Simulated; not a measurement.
**CaGe3Au: a trial structure relaxed**

Aim: relax a guessed structure of CaGe3Au and see where it ends.

Computed with an electronic-structure code (DFT PBE, scalar-relativistic, plane waves, PAW, unless a step's input says otherwise).

### Step 1. Starting point

It takes space group Pm-3m (No. 221, cubic). The conventional cell has a = 4.598 Å, b = 4.598 Å, c = 4.598 Å, α = 90.00°, β = 90.00°, γ = 90.00°. Around Ca (site symmetry m-3m) lie 6 Ge at 2.30 Å. Around Ge (site symmetry 4/mmm) lie 2 Ca at 2.30 Å. Au (site symmetry m-3m) has 12 Ge at 3.25 Å as nearest neighbours.

Coordinates:

```cif
data_structure
_symmetry_space_group_name_H-M 'Pm-3m'
_symmetry_Int_Tables_number 221
_cell_length_a 4.5982
_cell_length_b 4.5982
_cell_length_c 4.5982
_cell_angle_alpha 90.000
_cell_angle_beta 90.000
_cell_angle_gamma 90.000
_cell_volume 97.22
loop_
_atom_site_label
_atom_site_type_symbol
_atom_site_symmetry_multiplicity
_atom_site_Wyckoff_symbol
_atom_site_fract_x
_atom_site_fract_y
_atom_site_fract_z
_atom_site_occupancy
Ca1 Ca 1 b 0.50000 0.50000 0.50000 1
Ge1 Ge 3 c 0.00000 0.50000 0.50000 1
Au1 Au 1 a 0.00000 0.00000 0.00000 1
```

A structure generator made this guess: species swapped into a database cell of Sc3PbC (Pm-3m, No. 221), with Ge on the Sc sites, Au on the Pb sites and Ca on the C sites. Lengths come from tabulated atomic sizes and are only a guess.

### Step 2. Probe: one point on a coarse mesh

input.yaml reads:

```yaml
crystal:
  lattice:
    - [4.59816173, 0.0, 0.0]
    - [0.0, 4.59816173, 0.0]
    - [0.0, 0.0, 4.59816173]
  atoms:
    - { symbol: Ca, position: [0.5, 0.5, 0.5] }
    - { symbol: Ge, position: [0.0, 0.5, 0.5] }
    - { symbol: Ge, position: [0.5, 0.5, 0.0] }
    - { symbol: Ge, position: [0.5, 0.0, 0.5] }
    - { symbol: Au, position: [0.0, 0.0, 0.0] }
basis:
  ecutwfc: 420
kpoints:
  mp_grid: { grid: [4, 4, 4] }
hamiltonian:
  xc: pbe
scf:
  occupations: { method: gaussian, width: 0.1 }
  lower_state_search: "off"
output:
  forces: true
  stress: true
  eigenvalues: true
```

Started as:

```
> dft run input.yaml --threads 1 --pin off --max-ram 2048MiB --backend cpu --events-out ev --progress --plain --runs-dir out
```

Further runs follow: rough relaxation on the coarse mesh; relaxation on the converged mesh.

**Question.** What will these runs give? Wanted: conventional cell; volume; energy over the elements; gap on the mesh.

As calculated:

```
                              quantity                                                                      value
symmetry at the end (tolerance 0.05 Å)                                                space group Pm-3m (No. 221)
                     conventional cell  a = 5.401 Å, b = 5.401 Å, c = 5.401 Å, α = 90.00°, β = 90.00°, γ = 90.00°
                                volume                                                              31.50 Å³/atom
              energy over the elements                                                              +1.16 eV/atom
                       gap on the mesh                                                               none (metal)
```

**Reading.** The space group Pm-3m (No. 221) is kept, and the volume per atom grows by 62.0 %. With a positive formation energy it can't be a ground state. Symmetry constrained the relaxation, so the end can be a saddle point. Spin-orbit coupling is left out, which matters for the bands of Au.

Wall times with 5 atoms in the input, where recorded: PBE single point, 2.1 s; PBE cell relaxation (2 runs), 28 to 50 s each. They ran on one thread of Arm Neoverse V2. This isn't a like-for-like benchmark. The hosts were shared with other jobs. The program was a development build.
